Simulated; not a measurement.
# Alloy of Li2O and Li2S (26 of 32 O sites exchanged), 96 atoms

How does this alloy cell relax, and what gap do PBEsol, HSE06 and r²SCAN give?

Program: an electronic-structure code, PAW, plane waves. These are calculated values, not measurements.

### Step 1. The system as built

96 atoms (64 Li, 26 S, 6 O); a = 10.905 Å, b = 10.905 Å, c = 10.905 Å, α = 90.00°, β = 90.00°, γ = 90.00°. All atoms were shaken off their sites by about 0.02 Å along each axis.

Plan of the steps: (2) PBEsol cell relaxation at the single k point (¼, ¼, ¼), on 1 × NVIDIA H100 80GB HBM3 with 2 threads of AMD EPYC 7R13; (3) HSE06 single point at the Γ point alone, on 1 × NVIDIA H100 80GB HBM3 with 2 threads of AMD EPYC 7R13; (4) r²SCAN single point at the Γ point alone, on 1 × NVIDIA H100 80GB HBM3 with 2 threads of AMD EPYC 7R13.

### Step 2. Relaxing cell and atoms with PBEsol

File in.yaml:

```yaml
crystal:
  lattice:
    - [10.904623, 0.000000, 0.000000]
    - [0.000000, 10.904623, 0.000000]
    - [0.000000, 0.000000, 10.904623]
  atoms:
    - { symbol: Li, position: [0.374107, 0.128138, 0.127114] }
    - { symbol: Li, position: [0.376545, 0.125980, 0.626804] }
    - { symbol: Li, position: [0.371988, 0.625460, 0.128945] }
    - { symbol: Li, position: [0.376367, 0.627018, 0.625485] }
    - { symbol: Li, position: [0.876292, 0.126050, 0.122666] }
    - { symbol: Li, position: [0.877131, 0.125778, 0.626033] }
    - { symbol: Li, position: [0.876088, 0.624314, 0.128539] }
    - { symbol: Li, position: [0.872988, 0.620473, 0.626465] }
    - { symbol: Li, position: [0.125142, 0.376254, 0.126733] }
    - { symbol: Li, position: [0.121182, 0.375397, 0.629488] }
    - { symbol: Li, position: [0.123759, 0.875023, 0.125459] }
    - { symbol: Li, position: [0.124652, 0.872830, 0.628317] }
    - { symbol: Li, position: [0.624522, 0.372412, 0.126073] }
    - { symbol: Li, position: [0.626602, 0.376861, 0.624813] }
    - { symbol: Li, position: [0.623971, 0.873136, 0.121926] }
    - { symbol: Li, position: [0.626836, 0.872800, 0.625681] }
    - { symbol: Li, position: [0.124681, 0.123595, 0.376054] }
    - { symbol: Li, position: [0.122174, 0.126394, 0.877334] }
    - { symbol: Li, position: [0.125643, 0.627332, 0.374389] }
    - { symbol: Li, position: [0.126553, 0.624339, 0.874298] }
    - { symbol: Li, position: [0.625218, 0.126036, 0.377107] }
    - { symbol: Li, position: [0.621194, 0.122194, 0.874067] }
    - { symbol: Li, position: [0.627128, 0.625520, 0.373283] }
    - { symbol: Li, position: [0.622606, 0.623343, 0.873637] }
    - { symbol: Li, position: [0.127318, 0.124953, 0.125053] }
    - { symbol: Li, position: [0.125982, 0.125140, 0.624452] }
    - { symbol: Li, position: [0.123245, 0.626662, 0.123061] }
    - { symbol: Li, position: [0.123995, 0.624935, 0.623350] }
    - { symbol: Li, position: [0.623873, 0.125282, 0.126070] }
    - { symbol: Li, position: [0.625399, 0.124656, 0.627775] }
    - { symbol: Li, position: [0.628411, 0.623953, 0.124739] }
    - { symbol: Li, position: [0.624271, 0.623575, 0.621610] }
    - { symbol: Li, position: [0.376590, 0.375565, 0.374277] }
    - { symbol: Li, position: [0.378889, 0.373583, 0.873520] }
    - { symbol: Li, position: [0.377401, 0.873932, 0.375561] }
    - { symbol: Li, position: [0.374543, 0.872933, 0.873971] }
    - { symbol: Li, position: [0.874830, 0.375046, 0.371267] }
    - { symbol: Li, position: [0.871989, 0.374473, 0.873996] }
    - { symbol: Li, position: [0.875787, 0.874598, 0.375146] }
    - { symbol: Li, position: [0.874249, 0.876953, 0.874895] }
    - { symbol: Li, position: [0.376267, 0.373817, 0.124881] }
    - { symbol: Li, position: [0.376069, 0.375344, 0.629125] }
    - { symbol: Li, position: [0.375436, 0.879454, 0.124628] }
    - { symbol: Li, position: [0.375340, 0.875167, 0.627258] }
    - { symbol: Li, position: [0.875117, 0.372908, 0.124772] }
    - { symbol: Li, position: [0.873830, 0.373188, 0.623224] }
    - { symbol: Li, position: [0.873836, 0.875166, 0.125587] }
    - { symbol: Li, position: [0.874580, 0.880017, 0.627720] }
    - { symbol: Li, position: [0.371389, 0.125427, 0.377755] }
    - { symbol: Li, position: [0.372083, 0.124083, 0.873670] }
    - { symbol: Li, position: [0.375224, 0.624717, 0.377337] }
    - { symbol: Li, position: [0.372699, 0.624173, 0.875190] }
    - { symbol: Li, position: [0.873810, 0.126722, 0.374072] }
    - { symbol: Li, position: [0.873167, 0.123493, 0.874778] }
    - { symbol: Li, position: [0.879969, 0.625291, 0.375106] }
    - { symbol: Li, position: [0.875827, 0.626925, 0.875603] }
    - { symbol: Li, position: [0.123492, 0.374197, 0.371591] }
    - { symbol: Li, position: [0.123946, 0.374825, 0.874765] }
    - { symbol: Li, position: [0.124871, 0.875064, 0.372641] }
    - { symbol: Li, position: [0.127397, 0.872619, 0.875780] }
    - { symbol: Li, position: [0.625604, 0.375882, 0.375377] }
    - { symbol: Li, position: [0.626955, 0.374681, 0.871597] }
    - { symbol: Li, position: [0.625013, 0.874905, 0.375695] }
    - { symbol: Li, position: [0.623888, 0.875824, 0.872400] }
    - { symbol: S, position: [0.999069, 0.999097, 0.996156] }
    - { symbol: S, position: [0.999921, 0.997392, 0.501881] }
    - { symbol: S, position: [0.998946, 0.498885, 0.003151] }
    - { symbol: S, position: [0.501860, 0.000745, 0.000916] }
    - { symbol: S, position: [0.501351, 0.002752, 0.499905] }
    - { symbol: S, position: [0.500203, 0.496172, 0.000253] }
    - { symbol: S, position: [0.251087, 0.250702, 0.000576] }
    - { symbol: S, position: [0.249348, 0.751004, 0.002995] }
    - { symbol: S, position: [0.248983, 0.748350, 0.500729] }
    - { symbol: S, position: [0.747891, 0.248610, 0.005686] }
    - { symbol: S, position: [0.748466, 0.249903, 0.498540] }
    - { symbol: S, position: [0.748108, 0.752861, 0.002345] }
    - { symbol: S, position: [0.747672, 0.751201, 0.500298] }
    - { symbol: S, position: [0.251061, 0.001110, 0.248215] }
    - { symbol: S, position: [0.253549, 0.997386, 0.750128] }
    - { symbol: S, position: [0.246979, 0.501169, 0.248900] }
    - { symbol: S, position: [0.248795, 0.497897, 0.748926] }
    - { symbol: S, position: [0.746322, 0.999371, 0.748827] }
    - { symbol: S, position: [0.746080, 0.497572, 0.249037] }
    - { symbol: S, position: [0.999390, 0.250774, 0.251265] }
    - { symbol: S, position: [0.003943, 0.747628, 0.248462] }
    - { symbol: S, position: [0.002641, 0.750464, 0.749009] }
    - { symbol: S, position: [0.498500, 0.251963, 0.249287] }
    - { symbol: S, position: [0.499065, 0.250554, 0.747953] }
    - { symbol: S, position: [0.498658, 0.752411, 0.249524] }
    - { symbol: S, position: [0.500589, 0.750996, 0.748940] }
    - { symbol: O, position: [0.998529, 0.498608, 0.502138] }
    - { symbol: O, position: [0.504032, 0.502904, 0.499307] }
    - { symbol: O, position: [0.249468, 0.248578, 0.498006] }
    - { symbol: O, position: [0.755569, 0.001805, 0.249468] }
    - { symbol: O, position: [0.749948, 0.501591, 0.751585] }
    - { symbol: O, position: [0.999197, 0.249561, 0.749668] }
  symmetry: { detect: false }
kpoints:
  mp_grid: { grid: [1, 1, 1], shift: [0.25, 0.25, 0.25] }
hamiltonian:
  xc: pbesol
scf:
  occupations: { method: fermi_dirac, width: 0.01 }
relax:
  f_tol: 0.03
  max_steps: 80
  escape_saddle: false
  adjacent_minimum: "off"
  cell: { fix: [shape] }
output:
  forces: true
  eigenvalues: true
  populations: true
```

On the command line:

```
> dft run in.yaml --threads 2 --pin off --max-ram 19000MiB --runs-dir r --events-out ev --progress --plain --backend cuda --devices 0, --max-vram 18GiB
```

Output:

```text
Pseudopotentials: kind: paw
Functional definition: PBEsol
  exchange = pbesol_x
  correlation = pbesol_c
Crystal: 96 atoms, lattice volume = 1296.677 Å³
Basis set: ecut = 420 eV, 25413 PW (Γ), exchange–correlation on 150×150×150 points (8 copies of the dense FFT grid, shifted against one another)
Bands: 288, of which v1, the nominal top of the filled ones, is band 192 counted from 1 (191 counted from 0)
Symmetry: 1 space group operations
k-points: 1
Non-local potential: Li, projectors of the file, l = 0: 3, l = 1: 2, l = 2: 1
Non-local potential: S, projectors of the file, l = 0: 2, l = 1: 2, l = 2: 2
Non-local potential: O, projectors of the file, l = 0: 2, l = 1: 2, l = 2: 1
PAW form: soft (Blöchl's): semilocal exchange-correlation on the pseudo side does not see the compensation charge
PAW frozen core: S, regenerated for the run's functional, and the local potential with it (the file was generated under x = pbe(κ = 0.804, μ = 0.2195149727645171), c = pbe(β = 0.06672455060314922))
PAW frozen core: O, regenerated for the run's functional, and the local potential with it (the file was generated under x = pbe(κ = 0.804, μ = 0.2195149727645171), c = pbe(β = 0.06672455060314922))
PAW one-centre angular grid: Li, 110 points (default); XC on 64 Gauss nodes
PAW one-centre angular grid: S, 110 points (default); XC on 64 Gauss nodes
PAW one-centre angular grid: O, 110 points (default); XC on 64 Gauss nodes
Initial density: superposition of atomic densities (neutral atoms: chi_scale 0, normalization atom), corrected by the library's trained network
Initial wavefunctions: pseudopotential atomic-orbital guess
Functional: x = pbesol(κ = 0.804, μ = 0.12345679012345678), c = pbesol(β = 0.046)
SCF iter   1: F=—  HF=-39478.632409 eV  |F-HF|=—  |Δ(HF+E_count)|=         —  Δρ=6.95e-3  dr2=7.02e-1  ethr=1.77e-3  ⟨swp⟩=6.0  Hψ=1241  notcnv=0  defer=73
preconditioner: auto → Resta (q_TF=auto, 2.227 Å⁻¹)  ε∞=3.4  [insulator: Δε(μ)=3.240 eV  Ē_g=10.756 eV  σ=0.010 eV  W_gap=1.00  n_scr=250 (ndim 8)  ℏωp=16.5 eV  f_vac=0.000  D(μ)=0.00/eV (n_scr^D=0)  ε∞_Penn≈3.4]
SCF iter   2: F=—  HF=-39478.445643 eV  |F-HF|=—  |Δ(HF+E_count)|=   1.87e-1  Δρ=2.07e-3  dr2=8.78e-2  ethr=1.83e-4  ⟨swp⟩=2.0  Hψ=464  notcnv=0  defer=91
[... 4 lines of SCF cycles left out ...]
SCF iter   7: F=—  HF=-39478.423335 eV  |F-HF|=—  |Δ(HF+E_count)|=   5.58e-7  Δρ=3.31e-6  dr2=1.64e-7  ethr=8.84e-10  ⟨swp⟩=2.0  Hψ=324  notcnv=0  defer=92
SCF iter   8: F=-39478.423335 eV  HF=-39478.423335 eV  |F-HF|=7.35e-10  |Δ(HF+E_count)|=   9.46e-9  Δρ=7.54e-7  dr2=9.31e-9  ethr=2.60e-11  ⟨swp⟩=14.0  Hψ=1749  notcnv=0
SCF 1 converged in 8 iterations: F = -39478.423335 eV  dr2 = 9.31e-9
relax step   1: F+E_penalty+E_count = -39478.42333494 eV  Δ(F+E_penalty+E_count) = +0.000e0 eV  max|allowed force component| = 1.148e0 eV/Å  Δτ_max = 0.0000 Å  P = +1.782 GPa  Ω = 1296.677 Å³  fix = [alpha, beta, gamma, b/a, c/a]  reactions: b/a +0.009, c/a -0.042 GPa; alpha +0.051, beta +0.130, gamma +0.037 GPa/rad  (8 SCF iters, dr2 threshold 1.00e-7 eV, accepted)
[... from here on, the SCF cycles and remarks between the steps are left out, and one step in 2 is shown ...]
relax step   2: F+E_penalty+E_count = -39481.92126038 eV  Δ(F+E_penalty+E_count) = -3.498e0 eV  max|allowed force component| = 3.465e-1 eV/Å  Δτ_max = 0.1980 Å  P = +0.670 GPa  Ω = 1300.338 Å³  energy of the carried Pulay correction = -1.482e-3 eV  fix = [alpha, beta, gamma, b/a, c/a]  reactions: b/a +0.054, c/a +0.024 GPa; alpha +0.093, beta +0.157, gamma +0.095 GPa/rad  (6 SCF iters, dr2 thresho [...]
relax step   4: F+E_penalty+E_count = -39482.67425012 eV  Δ(F+E_penalty+E_count) = -1.351e-1 eV  max|allowed force component| = 1.032e-1 eV/Å  Δτ_max = 0.2000 Å  P = +0.092 GPa  Ω = 1309.934 Å³  energy of the carried Pulay correction = -5.347e-3 eV  fix = [alpha, beta, gamma, b/a, c/a]  reactions: b/a +0.033, c/a +0.012 GPa; alpha -0.002, beta +0.238, gamma +0.226 GPa/rad  (6 SCF iters, dr2 thresh [...]
relax step   6: F+E_penalty+E_count = -39482.81643361 eV  Δ(F+E_penalty+E_count) = -9.536e-2 eV  max|allowed force component| = 1.254e-1 eV/Å  Δτ_max = 0.2000 Å  P = -0.016 GPa  Ω = 1320.327 Å³  energy of the carried Pulay correction = -9.502e-3 eV  fix = [alpha, beta, gamma, b/a, c/a]  reactions: b/a +0.039, c/a -0.157 GPa; alpha -0.020, beta +0.300, gamma +0.166 GPa/rad  (6 SCF iters, dr2 thresh [...]
relax step   8: F+E_penalty+E_count = -39482.88865621 eV  Δ(F+E_penalty+E_count) = -4.624e-3 eV  max|allowed force component| = 2.544e-1 eV/Å  Δτ_max = 0.1919 Å  P = +0.110 GPa  Ω = 1322.202 Å³  energy of the carried Pulay correction = -1.025e-2 eV  fix = [alpha, beta, gamma, b/a, c/a]  reactions: b/a +0.060, c/a -0.296 GPa; alpha +0.006, beta +0.283, gamma +0.003 GPa/rad  (6 SCF iters, dr2 thresh [...]
relax step  10: F+E_penalty+E_count = -39483.07491065 eV  Δ(F+E_penalty+E_count) = -6.619e-2 eV  max|allowed force component| = 1.120e-1 eV/Å  Δτ_max = 0.2000 Å  P = +0.026 GPa  Ω = 1330.446 Å³  energy of the carried Pulay correction = -1.352e-2 eV  fix = [alpha, beta, gamma, b/a, c/a]  reactions: b/a +0.055, c/a -0.378 GPa; alpha +0.002, beta +0.403, gamma +0.154 GPa/rad  (7 SCF iters, dr2 thresh [...]
relax step  12: F+E_penalty+E_count = -39483.14619083 eV  Δ(F+E_penalty+E_count) = -2.847e-2 eV  max|allowed force component| = 1.828e-1 eV/Å  Δτ_max = 0.1936 Å  P = +0.049 GPa  Ω = 1333.052 Å³  energy of the carried Pulay correction = -1.454e-2 eV  fix = [alpha, beta, gamma, b/a, c/a]  reactions: b/a +0.071, c/a -0.436 GPa; alpha +0.049, beta +0.483, gamma +0.179 GPa/rad  (6 SCF iters, dr2 thresh [...]
relax step  14: F+E_penalty+E_count = -39483.23153732 eV  Δ(F+E_penalty+E_count) = -2.301e-2 eV  max|allowed force component| = 1.732e-2 eV/Å  Δτ_max = 0.2000 Å  P = +0.010 GPa  Ω = 1336.726 Å³  energy of the carried Pulay correction = -1.599e-2 eV  fix = [alpha, beta, gamma, b/a, c/a]  reactions: b/a +0.193, c/a -0.557 GPa; alpha +0.191, beta +0.501, gamma +0.129 GPa/rad  (7 SCF iters, dr2 thresh [...]
relax step  16: F+E_penalty+E_count = -39483.23772013 eV  Δ(F+E_penalty+E_count) = -3.216e-3 eV  max|allowed force component| = 8.007e-2 eV/Å  Δτ_max = 0.1661 Å  P = -0.018 GPa  Ω = 1341.101 Å³  energy of the carried Pulay correction = -1.771e-2 eV  fix = [alpha, beta, gamma, b/a, c/a]  reactions: b/a +0.307, c/a -0.633 GPa; alpha +0.237, beta +0.511, gamma +0.180 GPa/rad  (7 SCF iters, dr2 thresh [...]
relax step  18: F+E_penalty+E_count = -39483.25140757 eV  Δ(F+E_penalty+E_count) = -6.375e-3 eV  max|allowed force component| = 7.606e-3 eV/Å  Δτ_max = 0.0770 Å  P = +0.004 GPa  Ω = 1342.671 Å³  energy of the carried Pulay correction = -1.832e-2 eV  fix = [alpha, beta, gamma, b/a, c/a]  reactions: b/a +0.311, c/a -0.620 GPa; alpha +0.207, beta +0.520, gamma +0.168 GPa/rad  (6 SCF iters, dr2 thresh [...]
relax step  20: F+E_penalty+E_count = -39483.25167038 eV  Δ(F+E_penalty+E_count) = -1.125e-3 eV  max|allowed force component| = 9.317e-3 eV/Å  Δτ_max = 0.0474 Å  P = -0.001 GPa  Ω = 1343.674 Å³  energy of the carried Pulay correction = -1.872e-2 eV  fix = [alpha, beta, gamma, b/a, c/a]  reactions: b/a +0.318, c/a -0.619 GPa; alpha +0.205, beta +0.517, gamma +0.167 GPa/rad  (8 SCF iters, accepted) [...]
relax step  21: F+E_penalty+E_count = -39483.27420705 eV  Δ(F+E_penalty+E_count) = -2.254e-2 eV  max|allowed force component| = 9.287e-3 eV/Å  Δτ_max = 0.0000 Å  P = +0.024 GPa  Ω = 1343.674 Å³  fix = [alpha, beta, gamma, b/a, c/a]  reactions: b/a +0.319, c/a -0.619 GPa; alpha +0.205, beta +0.517, gamma +0.166 GPa/rad  stress off target by 2.38e-2 GPa on what of the cell is left free  SCF on the b [...]
SCF converged after 6 iterations
Free energy (F): -39483.274207 eV
Harris-Foulkes:  -39483.274207 eV  (|F-HF|=7.28e-12)
Internal energy: -39483.274207 eV  (E = F + TS)
E sigma→0 (E₀):  -39483.274207 eV
Fermi energy:    4.232205 eV
--- Per-component energies (eV) ---
  E_band       = -5616.164303
  E_kinetic    = 5295.784050
  E_local      = -13780.662122  (includes V_loc(G=0)·N_el)
  E_nonlocal   = -1086.885509
  E_hartree    = 4413.682772
  E_xc         = -3664.484909
  E_vxc        = -3778.778712  (∫ρ·V_xc dr)
  E_paw        = -17359.373346  (= ΣΔE_a)
  E_vpaw       = -1093.002716  (= ΣTr[D̂ρ^β])
  E_aug_tail   = 0.015348  (compensation charges beyond the density's cutoff)
  E_ewald      = -13303.172900
  E_core_change = 1.822409  (= ΣΔE_core)
  E_smearing   = -0.000000  (= −TS)
  E_closure    = 0.000000  (closes the sum)
  Σ components = -39483.274207   (vs F -39483.274207, Δ=0.00e0)
--- Forces (eV/Å), atoms counted from 1 ---
  atom   1  Li    -0.00027653     0.00137253    -0.00056750
  atom   2  Li    -0.00220704    -0.00025421    -0.00074382
[... 18 atoms left out ...]
  atom  21  Li     0.00535927     0.00324431    -0.00193521
[... 53 atoms left out ...]
  atom  75  S      0.00236604    -0.00538281     0.00928718
[... 7 atoms left out ...]
  atom  83  S      0.00378261     0.00591850    -0.00462931
[... 7 atoms left out ...]
  atom  91  O     -0.00387341     0.00257321     0.00454087
  atom  92  O     -0.00247563    -0.00110170     0.00577603
  atom  93  O      0.00327537     0.00517121     0.00294502
  atom  94  O     -0.00318108    -0.00458943    -0.00340744
[... 1 atom left out ...]
  atom  96  O      0.00363307     0.00279263    -0.00636971
  max |Σ_I F_I| component: 2.68e-6 eV/Å
--- Stress (GPa, compression-positive) ---
        0.324509      -0.166455      -0.516930
       -0.166456       0.342379      -0.204728
       -0.516931      -0.204728      -0.595405
  P = ⅓ Tr σ = 0.0238 GPa (0.238 kbar)
--- Band table (eV) ---
[... 1 line left out ...]
--- Relaxed structure (20 steps of the walk, 20 accepted, 1 SCFs on fresh bases) ---
  F+E_penalty+E_count = -39483.27420705 eV   max|allowed force component| = 9.287e-3 eV/Å   (the final SCF, on the basis selected at the relaxed cell)
  cell:  # Å, volume = 1343.6735 Å³
    - [11.034803054972992, -5.581601434215291e-112, -3.236856453399106e-111]
    - [-5.581601434215291e-112, 11.034803054972992, -1.8418284493224363e-111]
    - [-3.236856453399106e-111, -1.8418284493224363e-111, 11.034803054972992]
  atoms:
    - { symbol: Li, position: [0.37835248842838837, 0.12483787941155382, 0.12612837553635026] }
    - { symbol: Li, position: [0.36093668094778253, 0.12096090977917463, 0.6060712184092315] }
[... 94 atoms left out; the next input holds them all, rounded ...]
--- Löwdin populations: 96 sites ---
  site symbol       q [e]
     0     Li      2.3585
     1     Li      2.3442
[... 94 atoms left out ...]
  spilling = 0.013106 (of n_electrons = 384.000000)
```

It took 45 s on 1 × NVIDIA H100 80GB HBM3 with 2 threads of AMD EPYC 7R13, shared host; peak host memory 1.4 GiB.

The walk (solves on a freshly chosen basis count as rows, and their energies jump a little):

```
accepted step  energy change (eV)  largest force component (eV/Å)  SCF cycles  pressure (GPa)
            1               0.000                           1.148           8            1.78
            2              -3.498                           0.347           6            0.67
            3              -4.116                           0.141           6            0.25
            4              -4.251                           0.103           6            0.09
            5              -4.298                           0.113           6            0.04
            6              -4.393                           0.125           6           -0.02
            7              -4.461                           0.117           6            0.01
            8              -4.465                           0.254           6            0.11
            9              -4.585                           0.084           6            0.03
           10              -4.652                           0.112           7            0.03
           11              -4.694                           0.125           6            0.03
           12              -4.723                           0.183           6            0.05
           13              -4.785                           0.063           6            0.00
           14              -4.808                           0.017           7            0.01
           15              -4.811                           0.050           9           -0.02
           16              -4.814                           0.080           7           -0.02
           17              -4.822                           0.074           6            0.01
           18              -4.828                           0.008           6            0.00
           19              -4.827                           0.026           8            0.00
           20              -4.828                           0.009           8            0.00
           21              -4.851                           0.009           6            0.02
```

Largest shifts, less the median shift:

```
atom  shift (Å)      dx      dy      dz
Li10      0.891  -0.859   0.166   0.169
Li46      0.882  -0.612   0.634   0.042
Li57      0.832   0.676  -0.444   0.196
Li42      0.800  -0.638  -0.438  -0.206
Li33      0.784   0.649   0.439   0.005
Li14      0.782  -0.596   0.136  -0.487
 O91      0.646  -0.467   0.087   0.439
Li37      0.640   0.366   0.245   0.465
```

|  | before | after | change |
| --- | --- | --- | --- |
| a (Å) | 10.905 | 11.035 | +1.19 % |
| b (Å) | 10.905 | 11.035 | +1.19 % |
| c (Å) | 10.905 | 11.035 | +1.19 % |
| volume (Å³/atom) | 13.507 | 13.997 | +3.62 % |

Bonds in the relaxed cell, counted within a distance cut:

```
pair  count  mean (Å)  spread (Å)  least   most
Li–O     37     2.024       0.090  1.883  2.246
Li–S    208     2.436       0.074  2.232  2.732
```

Top filled level 2.446 eV, lowest empty level 6.017 eV: 3.57 eV apart at the single k point (¼, ¼, ¼).

(Continued in part 2 of 3.)
